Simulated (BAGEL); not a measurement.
# singlet C2H3ClNSi+ at 6 levels

Aim: a comparison of 6 runs (HF/STO-3G, HF/6-31G*, HF/def2-SVP, B3LYP/def2-SVP, PBE0/def2-SVP, RI-MP2/def2-SVP) of singlet C2H3ClNSi+. 

Program for the calculation: BAGEL 1.2.2.

30 further runs of the same task are left out: 30 set aside as unsound or not needed.

### Step 1. Starting point

C2H3ClNSi+ has 8 atoms, charge +1, and is taken as a singlet. SMILES of the parent species: `N#C[SiH]CCl`. The coordinates come from a GFN2-xTB relaxation. This is one conformer, not always the lowest. That shape belongs to the parent species and isn't relaxed for this state.

Bond lengths: N1–C2 1.154 Å, C2–Si3 1.832 Å, Si3–C4 1.904 Å, C4–Cl5 1.795 Å, Si3–H6 1.449 Å, C4–H7 1.088 Å, C4–H8 1.090 Å. Angles: N1–C2–Si3 173.8°, C2–Si3–C4 111.8°, Si3–C4–Cl5 107.9°, C2–Si3–H6 116.3°, C4–Si3–H6 115.9°, Si3–C4–H7 113.8°, Si3–C4–H8 112.5°, Cl5–C4–H7 107.2°, Cl5–C4–H8 106.7°, H7–C4–H8 108.5°.

### Step 2. The energy at HF/STO-3G (density fitting with qzvpp-jkfit) (run 1)

job.json reads:

```json
{ "bagel" : [

{
  "title" : "molecule",
  "basis" : "sto-3g",
  "df_basis" : "qzvpp-jkfit",
  "angstrom" : true,
  "geometry" : [
    { "atom" : "N", "xyz" : [    1.922990,   -1.692910,    1.779690 ] },
    { "atom" : "C", "xyz" : [    1.292430,   -0.849120,    1.309470 ] },
    { "atom" : "Si", "xyz" : [    0.463450,    0.572620,    0.504110 ] },
    { "atom" : "C", "xyz" : [   -0.639330,    0.020170,   -0.946490 ] },
    { "atom" : "Cl", "xyz" : [   -1.366650,    1.489440,   -1.676580 ] },
    { "atom" : "H", "xyz" : [   -0.106860,    1.568220,    1.389650 ] },
    { "atom" : "H", "xyz" : [   -0.098880,   -0.497430,   -1.735830 ] },
    { "atom" : "H", "xyz" : [   -1.467140,   -0.610980,   -0.624020 ] }
  ]
},
{
  "title" : "hf",
  "charge" : 1
},
{
  "title" : "print",
  "file" : "orbitals.molden",
  "orbitals" : true
}

]}
```

On the command line:

```sh
$ BAGEL_NUM_THREADS=1 BAGEL job.json > job.out
```

The program printed:

```text
* using 1 threads per process

  ===============================================================
  ===============================================================

  *** Geometry ***

  { "atom" : "N", "xyz" : [      3.633924,     -3.199136,      3.363127 ] },
  { "atom" : "C", "xyz" : [      2.442339,     -1.604604,      2.474540 ] },
  { "atom" : "Si", "xyz" : [      0.875794,      1.082095,      0.952630 ] },
  { "atom" : "C", "xyz" : [     -1.208159,      0.038116,     -1.788607 ] },
  { "atom" : "Cl", "xyz" : [     -2.582594,      2.814634,     -3.168277 ] },
  { "atom" : "H", "xyz" : [     -0.201936,      2.963506,      2.626058 ] },
  { "atom" : "H", "xyz" : [     -0.186856,     -0.940006,     -3.280243 ] },
  { "atom" : "H", "xyz" : [     -2.772493,     -1.154585,     -1.179227 ] },

  Number of auxiliary basis functions:      537

  Since a DF basis is specified, we compute 2- and 3-index integrals:
    o Being stored without compression. Storage requirement is 0.006 GB

  Number of basis functions:       36
  Number of electrons      :       53

    * METHOD: MOLECULE                             0.21

  *** RHF ***

  === Nuclear Repulsion ===
   225.2110681707

      * DIIS with orbital gradients will be used.

  === RHF iteration (sto-3g) ===
      0       -869.95815385          0.02619195           0.04
      1       -870.06313242          0.02205818           0.04
      2       -870.19601562          0.00267217           0.04
      3       -870.19913250          0.00075092           0.04
      4       -870.19959238          0.00021365           0.04
      5       -870.19962918          0.00008957           0.04
      6       -870.19963818          0.00004076           0.04
      7       -870.19964036          0.00001548           0.04
      8       -870.19964069          0.00000659           0.04
      9       -870.19964071          0.00000301           0.04
     10       -870.19964072          0.00000096           0.04
     11       -870.19964072          0.00000035           0.04
     12       -870.19964072          0.00000011           0.04
     13       -870.19964072          0.00000005           0.04
     14       -870.19964072          0.00000003           0.04
     15       -870.19964072          0.00000002           0.04
     16       -870.19964072          0.00000001           0.04
     17       -870.19964072          0.00000000           0.04
    * SCF iteration converged.

    * Permanent dipole moment:
           (   -0.894379,    -0.450653,    -0.867923) a.u.

    * METHOD: HF                                   0.76

    * METHOD: PRINT                                0.00

  ===============================================================
```

Run time: 1.1 s. Hardware: 1 thread of Arm Neoverse V2, shared host.

### Step 3. A single-point energy at HF/6-31G(d) (density fitting with qzvpp-jkfit, spherical functions) (run 2)

hf.json reads:

```json
{ "bagel" : [

{
  "title" : "molecule",
  "basis" : "6-31gs.json",
  "df_basis" : "qzvpp-jkfit",
  "angstrom" : true,
  "geometry" : [
    { "atom" : "N", "xyz" : [       1.922990,      -1.692910,       1.779690 ] },
    { "atom" : "C", "xyz" : [       1.292430,      -0.849120,       1.309470 ] },
    { "atom" : "Si", "xyz" : [       0.463450,       0.572620,       0.504110 ] },
    { "atom" : "C", "xyz" : [      -0.639330,       0.020170,      -0.946490 ] },
    { "atom" : "Cl", "xyz" : [      -1.366650,       1.489440,      -1.676580 ] },
    { "atom" : "H", "xyz" : [      -0.106860,       1.568220,       1.389650 ] },
    { "atom" : "H", "xyz" : [      -0.098880,      -0.497430,      -1.735830 ] },
    { "atom" : "H", "xyz" : [      -1.467140,      -0.610980,      -0.624020 ] }
  ]
},

{
  "title" : "hf",
  "charge" : 1
},

{
  "title" : "print",
  "file" : "orbitals.molden",
  "orbitals" : true
}

]}
```

The basis set 6-31G* is read from a file made from the Basis Set Exchange's data (not shown).

On the command line:

```sh
$ BAGEL_NUM_THREADS=1 BAGEL hf.json > hf.out
```

The program printed:

```text
* using 1 threads per process

  ===============================================================
  ===============================================================

  *** Geometry ***

  { "atom" : "N", "xyz" : [      3.633924,     -3.199136,      3.363127 ] },
  { "atom" : "C", "xyz" : [      2.442339,     -1.604604,      2.474540 ] },
  { "atom" : "Si", "xyz" : [      0.875794,      1.082095,      0.952630 ] },
  { "atom" : "C", "xyz" : [     -1.208159,      0.038116,     -1.788607 ] },
  { "atom" : "Cl", "xyz" : [     -2.582594,      2.814634,     -3.168277 ] },
  { "atom" : "H", "xyz" : [     -0.201936,      2.963506,      2.626058 ] },
  { "atom" : "H", "xyz" : [     -0.186856,     -0.940006,     -3.280243 ] },
  { "atom" : "H", "xyz" : [     -2.772493,     -1.154585,     -1.179227 ] },

  Number of auxiliary basis functions:      537

  Since a DF basis is specified, we compute 2- and 3-index integrals:
    o Being stored without compression. Storage requirement is 0.030 GB

  Number of basis functions:       84
  Number of electrons      :       53

    * METHOD: MOLECULE                             0.30

  *** RHF ***

  === Nuclear Repulsion ===
   225.2110681707

      * DIIS with orbital gradients will be used.

  === RHF iteration (6-31gs.json) ===
      0       -879.67894063          0.02254162           0.10
      1       -879.76271446          0.02216647           0.09
      2       -879.96948829          0.00204978           0.09
      3       -879.97356524          0.00059100           0.10
      4       -879.97390872          0.00020264           0.10
      5       -879.97396606          0.00009109           0.09
      6       -879.97397762          0.00004948           0.09
      7       -879.97398256          0.00002568           0.09
      8       -879.97398410          0.00001452           0.09
      9       -879.97398455          0.00000700           0.10
     10       -879.97398461          0.00000198           0.10
     11       -879.97398462          0.00000092           0.10
     12       -879.97398462          0.00000046           0.09
     13       -879.97398462          0.00000018           0.09
     14       -879.97398462          0.00000007           0.10
     15       -879.97398462          0.00000004           0.10
     16       -879.97398462          0.00000002           0.09
     17       -879.97398462          0.00000001           0.10
     18       -879.97398462          0.00000001           0.10
    * SCF iteration converged.

    * Permanent dipole moment:
           (   -0.670842,    -0.522997,    -0.602259) a.u.

    * METHOD: HF                                   2.02

    * METHOD: PRINT                                0.01

  ===============================================================
```

Run time: 2.5 s. Hardware: 1 thread of Arm Neoverse V2, shared host; peak memory 0.13 GiB.

Runs 3 to 5 aren't shown in full; the table further down has their settings and results.

### Step 4. A single-point energy at RI-MP2/def2-SVP (density fitting with qzvpp-jkfit) (run 6)

input.json reads:

```json
{ "bagel" : [

{
  "title" : "molecule",
  "basis" : "svp",
  "df_basis" : "qzvpp-jkfit",
  "angstrom" : true,
  "geometry" : [
    { "atom" : "N", "xyz" : [    1.922990,   -1.692910,    1.779690 ] },
    { "atom" : "C", "xyz" : [    1.292430,   -0.849120,    1.309470 ] },
    { "atom" : "Si", "xyz" : [    0.463450,    0.572620,    0.504110 ] },
    { "atom" : "C", "xyz" : [   -0.639330,    0.020170,   -0.946490 ] },
    { "atom" : "Cl", "xyz" : [   -1.366650,    1.489440,   -1.676580 ] },
    { "atom" : "H", "xyz" : [   -0.106860,    1.568220,    1.389650 ] },
    { "atom" : "H", "xyz" : [   -0.098880,   -0.497430,   -1.735830 ] },
    { "atom" : "H", "xyz" : [   -1.467140,   -0.610980,   -0.624020 ] }
  ]
},
{
  "title" : "hf",
  "charge" : 1
},
{
  "title" : "mp2",
  "charge" : 1,
  "ncore" : 13
}

]}
```

On the command line:

```sh
$ BAGEL_NUM_THREADS=1 BAGEL input.json > input.out
```

The program printed:

```text
* using 1 threads per process

  ===============================================================
  ===============================================================

  *** Geometry ***

  { "atom" : "N", "xyz" : [      3.633924,     -3.199136,      3.363127 ] },
  { "atom" : "C", "xyz" : [      2.442339,     -1.604604,      2.474540 ] },
  { "atom" : "Si", "xyz" : [      0.875794,      1.082095,      0.952630 ] },
[... 4 lines of this table left out ...]
  { "atom" : "H", "xyz" : [     -2.772493,     -1.154585,     -1.179227 ] },

  Number of auxiliary basis functions:      537

  Since a DF basis is specified, we compute 2- and 3-index integrals:
    o Being stored without compression. Storage requirement is 0.037 GB

  Number of basis functions:       93
  Number of electrons      :       53

    * METHOD: MOLECULE                             0.28

  *** RHF ***

  === Nuclear Repulsion ===
   225.2110681707

      * DIIS with orbital gradients will be used.

  === RHF iteration (svp) ===
      0       -879.43505857          0.01793162           0.12
      1       -879.52857617          0.01605620           0.11
      2       -879.66367679          0.00203157           0.11
[... 14 lines of this table left out ...]
     17       -879.66804572          0.00000001           0.11
    * SCF iteration converged.

    * Permanent dipole moment:
           (   -0.630164,    -0.564681,    -0.557344) a.u.

    * METHOD: HF                                   2.25

  *** RHF ***

  === Nuclear Repulsion ===
   225.2110681707

      * DIIS with orbital gradients will be used.

  === RHF iteration (svp) ===
      0       -879.66804572          0.00000000           0.11
    * SCF iteration converged.

    * Permanent dipole moment:
           (   -0.630164,    -0.564681,    -0.557345) a.u.

  === DF-MP2 calculation ===

    * freezing 13 orbitals
    * 3-index integral transformation done
    * assembly done

      MP2 correlation energy:   -0.6233306401      0.06

      MP2 total energy:       -880.2913763617

    * METHOD: MP2                                  0.29

  ===============================================================
```

Run time: 3 s. Hardware: 1 thread of Arm Neoverse V2, shared host; peak memory 0.15 GiB.

### Step 5. Overview of the runs

```
run                                                              level  frozen core orbitals  energy (Eh)  HOMO energy (eV)  LUMO energy (eV)  HOMO–LUMO gap (eV)  wall time
  1                       HF/STO-3G (density fitting with qzvpp-jkfit)                     –  -870.199641            -15.52             -5.52               10.00      1.1 s
  2  HF/6-31G* (density fitting with qzvpp-jkfit, spherical functions)                     –  -879.973985            -16.89             -7.53                9.37      2.5 s
  3                     HF/def2-SVP (density fitting with qzvpp-jkfit)                     –  -879.668046            -16.86             -7.54                9.32      2.7 s
  4                  B3LYP/def2-SVP (density fitting with qzvpp-jkfit)                     –  -881.771499            -13.23            -10.98                2.25       15 s
  5                   PBE0/def2-SVP (density fitting with qzvpp-jkfit)                     –  -881.304481            -13.58            -10.80                2.78       12 s
  6                 RI-MP2/def2-SVP (density fitting with qzvpp-jkfit)                    13  -880.291376                 –                 –                   –        3 s
```

### Step 6. Outcome

| quantity | value |
| --- | --- |
| run 6: total energy | -880.29138 Eh |
| run 6: correlation energy (13 core orbitals frozen) | -623.3 mEh |

Over runs 1, 2, 3, 4, 5 the HOMO–LUMO gap runs from 2.25 eV (B3LYP/def2-SVP) to 10.00 eV (HF/STO-3G). The two ends differ in method and basis. Totals of different functionals can't be ranked against each other. In run 1 the basis is minimal, so the values are rough. All runs together took 37 s, the longest 15 s.
